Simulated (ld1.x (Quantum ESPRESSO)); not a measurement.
# Sm: generating and testing a TM potential

Aim: build the potential from the settings below, then test how well it stands in for the atom: other configurations, scattering, ghost states and the plane-wave cutoff that it needs.

The numbers are computed with ld1.x (Quantum ESPRESSO) 7.5 (PBEsol, scalar-relativistic, spin-unpolarised reference atom).

## 1. The design

The settings as typed:

```json
{
 "element": "samarium (Sm, Z = 62)",
 "type": "norm-conserving Troullier–Martins (Kleinman–Bylander form)",
 "frozen core": "[Xe]",
 "valence charge": "8",
 "reference configuration": "4f6 5d0 6s2 6p0",
 "partial waves": "6p (bound, empty): rc 3.75 bohr; 5d (bound, empty): rc 3.90 bohr; 4f (bound): rc 0.85 bohr; 6s (bound): rc 3.45 bohr",
 "local potential": "the s channel",
 "core correction": "Bessel-smoothed model core, default radius (core density twice the valence density)"
}
```

An earlier all-electron run gives the scale for the radii.

All-electron outer shells of the reference configuration (PBEsol, scalar-relativistic, ld1.x):

| shell | level (eV) | outermost node (bohr) | outermost maximum (bohr) |
| --- | --- | --- | --- |
| 5s | -43.30 | 0.69 | 1.27 |
| 5p | -23.25 | 0.74 | 1.43 |
| 6s | -3.60 | 1.70 | 3.66 |
| 4f | -2.51 | – | 0.61 |
| 5d | -1.70 | 0.84 | 2.17 |
| 6p | -1.19 | 2.06 | 4.94 |

## 2. The generation run

Contents of Sm.in:

```
 &input
   title='Sm', zed=62., rel=1, dft='PBESOL', iswitch=3,
   config='[Xe] 4f6 5d0 6s2 6p0',
   nld=4, rlderiv=4.25, eminld=-2.0, emaxld=5.0, deld=0.02
 /
 &inputp
   pseudotype=2, tm=.true., lloc=0,
   nlcc=.true., new_core_ps=.true.,
   file_pseudopw='Sm.UPF', file_wfcaegen='ae.wfc', file_wfcncgen='nc.wfc', file_beta='beta', file_chi='chi'
 /
4
6P  2  1   0.00   0.00  3.75  3.75  0.0
5D  3  2   0.00   0.00  3.90  3.90  0.0
4F  4  3   6.00   0.00  0.85  0.85  0.0
6S  1  0   2.00   0.00  3.45  3.45  0.0
 &test
   configts(1)='4f6 5d0 6s2 6p0'
 /
```

The run is started by

```bash
ld1.x < Sm.in > Sm.out
```

Output in Sm.out (without the banner and most projector matrices):

```text
     Program LD1 v.7.5
     --------------------------- All-electron run ----------------------------

     Sm
     scalar relativistic calculation

     atomic number is 62.00
     dft =PBESOL   lsd =0 sic =0 latt =0  beta=0.20 tr2=1.0E-14
     Exchange-correlation= PBESOL
                           (   1   4  10   8   0   0   0)
     mesh =1259 r(mesh) =  99.27220 a.u. xmin = -7.00 dx = 0.01250
     1 Ry =  13.60569312 eV, c = 137.03599908

     n l     nl                  e(Ry)          e(Ha)          e(eV)
     1 0     1S 1( 2.00)     -3429.4609     -1714.7305    -46660.1929
     2 0     2S 1( 2.00)      -560.4290      -280.2145     -7625.0243
     2 1     2P 1( 6.00)      -499.9710      -249.9855     -6802.4517
     3 0     3S 1( 2.00)      -122.7710       -61.3855     -1670.3848
     3 1     3P 1( 6.00)      -103.8747       -51.9373     -1413.2867
     4 0     4S 1( 2.00)       -24.3776       -12.1888      -331.6737
     4 1     4P 1( 6.00)       -18.1675        -9.0837      -247.1809
     3 2     3D 1(10.00)       -78.2849       -39.1424     -1065.1201
     5 0     5S 1( 2.00)        -3.1824        -1.5912       -43.2991
     5 1     5P 1( 6.00)        -1.7085        -0.8543       -23.2454
     4 2     4D 1(10.00)        -9.4584        -4.7292      -128.6883
     4 3     4F 1( 6.00)        -0.1844        -0.0922        -2.5083
     5 2     5D 1( 0.00)        -0.1249        -0.0624        -1.6991
     6 0     6S 1( 2.00)        -0.2646        -0.1323        -3.6004
     6 1     6P 1( 0.00)        -0.0876        -0.0438        -1.1916

     final scf error:  2.6E-15 reached in  29 iterations

     Etot =  -20847.073605 Ry,  -10423.536802 Ha, -283638.885979 eV

     Ekin =   22284.230085 Ry,   11142.115042 Ha,  303192.396014 eV
     Encl =  -50759.764611 Ry,  -25379.882306 Ha, -690621.780298 eV
     Eh   =    8091.569994 Ry,    4045.784997 Ha,  110091.418222 eV
     Exc  =    -463.109072 Ry,    -231.554536 Ha,   -6300.919916 eV

     normalization and overlap integrals

     s(1S/1S) =  1.000000  <r> =   0.0227  <r2> =    0.0007  r(max) =   0.0144
     s(2S/2S) =  1.000000  <r> =   0.0970  <r2> =    0.0111  r(max) =   0.0819
     s(2P/2P) =  1.000000  <r> =   0.0855  <r2> =    0.0089  r(max) =   0.0662
     s(3S/3S) =  1.000000  <r> =   0.2550  <r2> =    0.0743  r(max) =   0.2341
     s(3P/3P) =  1.000000  <r> =   0.2534  <r2> =    0.0744  r(max) =   0.2283
     s(4S/4S) =  1.000000  <r> =   0.5793  <r2> =    0.3787  r(max) =   0.5408
     s(4P/4P) =  1.000000  <r> =   0.6134  <r2> =    0.4280  r(max) =   0.5615
     s(3D/3D) =  1.000000  <r> =   0.2310  <r2> =    0.0628  r(max) =   0.1869
     s(5S/5S) =  1.000000  <r> =   1.4093  <r2> =    2.2363  r(max) =   1.2654
     s(5P/5P) =  1.000000  <r> =   1.6611  <r2> =    3.1422  r(max) =   1.4339
     s(4D/4D) =  1.000000  <r> =   0.6709  <r2> =    0.5225  r(max) =   0.5903
     s(4F/4F) =  1.000000  <r> =   1.0190  <r2> =    1.4706  r(max) =   0.6129
     s(5D/5D) =  1.000000  <r> =   3.3263  <r2> =   13.9297  r(max) =   2.1660
     s(6S/6S) =  1.000000  <r> =   4.2999  <r2> =   20.9977  r(max) =   3.6615
     s(6P/6P) =  1.000000  <r> =   5.9959  <r2> =   41.4113  r(max) =   4.9425

     ------------------------ End of All-electron run ------------------------

     --------------------- Generating NC pseudopotential ---------------------

      Generating local pot.: lloc=0, matching radius rcloc =   3.4500

      Computing core charge for nlcc:

       r > 2.55 : true rho core
      Core charge pseudized with two Bessel functions
      Integrated core pseudo-charge :   8.65

      Wfc   6P  rcut= 3.754  Using Troullier-Martins method

      Wfc   5D  rcut= 3.947  Using Troullier-Martins method

      Wfc   4F  rcut= 0.859  Using Troullier-Martins method

     ------------------- End of pseudopotential generation -------------------

     [... the all-electron block is printed once more ...]


     Computing logarithmic derivative in   4.22760

       Warning: n=4, l=3 expected 0 nodes, found 1
       Setting wfc to zero for this iteration
       (This warning will only be printed once per wavefunction)

     Computing logarithmic derivative in   4.22760
     Computing the partial wave expansion
       no projector for channel:   0
     R is outside the sphere for l=    1 j= 0.00
     R is outside the sphere for l=    2 j= 0.00
     R is outside the sphere for l=    3 j= 0.00

     ---------------------- Testing the pseudopotential ----------------------

     Sm
     scalar relativistic calculation

     atomic number is 62.00   valence charge is  8.00
     dft =PBESOL   lsd =0 sic =0 latt =0  beta=0.20 tr2=1.0E-14
     mesh =1259 r(mesh) =  99.27220 xmin = -7.00 dx = 0.01250

     n l     nl             e AE (Ry)        e PS (Ry)    De AE-PS (Ry)
     4 3     4F   1( 6.00)       -0.18435       -0.18404       -0.00031
     3 2     5D   1( 0.00)       -0.12488       -0.12488        0.00000
     1 0     6S   1( 2.00)       -0.26463       -0.26463        0.00000
     2 1     6P   1( 0.00)       -0.08758       -0.08758        0.00000

     eps = 9.6E-15  iter = 18

     Etot =  -20847.073605 Ry,  -10423.536802 Ha, -283638.885979 eV
     Etotps =   -49.186312 Ry,     -24.593156 Ha,    -669.213864 eV

     Ekin =     178.502081 Ry,      89.251041 Ha,    2428.644542 eV
     Encl =     -61.362642 Ry,     -30.681321 Ha,    -834.881276 eV
     Ehrt =      40.773868 Ry,      20.386934 Ha,     554.756734 eV
     Ecxc =     -19.938730 Ry,      -9.969365 Ha,    -271.280248 eV
     (Ecc =      -8.323353 Ry,      -4.161676 Ha,    -113.244986 eV)
     Epseu=    -187.160889 Ry,     -93.580444 Ha,   -2546.453616 eV

     ---------------------- End of pseudopotential test ----------------------
```

It took 4.5 s on 1 thread of Intel Xeon Platinum 8488C, shared host. (Generation and the later configuration tests together.)

Partial waves on a coarse radial grid (AE all-electron, PS pseudo):

```tsv
r (bohr)	6s AE	6s PS
0.195	-0.1035	0.0103
0.390	0.1287	0.0214
0.585	0.0833	0.0340
0.780	-0.1085	0.0491
0.975	-0.2283	0.0676
1.170	-0.2426	0.0908
1.365	-0.1816	0.1196
1.560	-0.0811	0.1549
1.755	0.0326	0.1970
1.950	0.1433	0.2453
2.145	0.2425	0.2981
2.340	0.3264	0.3522
2.535	0.3944	0.4041
2.730	0.4474	0.4501
2.925	0.4870	0.4875
3.120	0.5149	0.5150
3.315	0.5329	0.5329
3.510	0.5422	0.5422
3.705	0.5443	0.5443
3.900	0.5403	0.5403
4.095	0.5311	0.5311
4.290	0.5178	0.5178
4.485	0.5012	0.5012
4.680	0.4820	0.4820
4.875	0.4610	0.4610
5.070	0.4386	0.4386
```

[end of part 1 of 2]
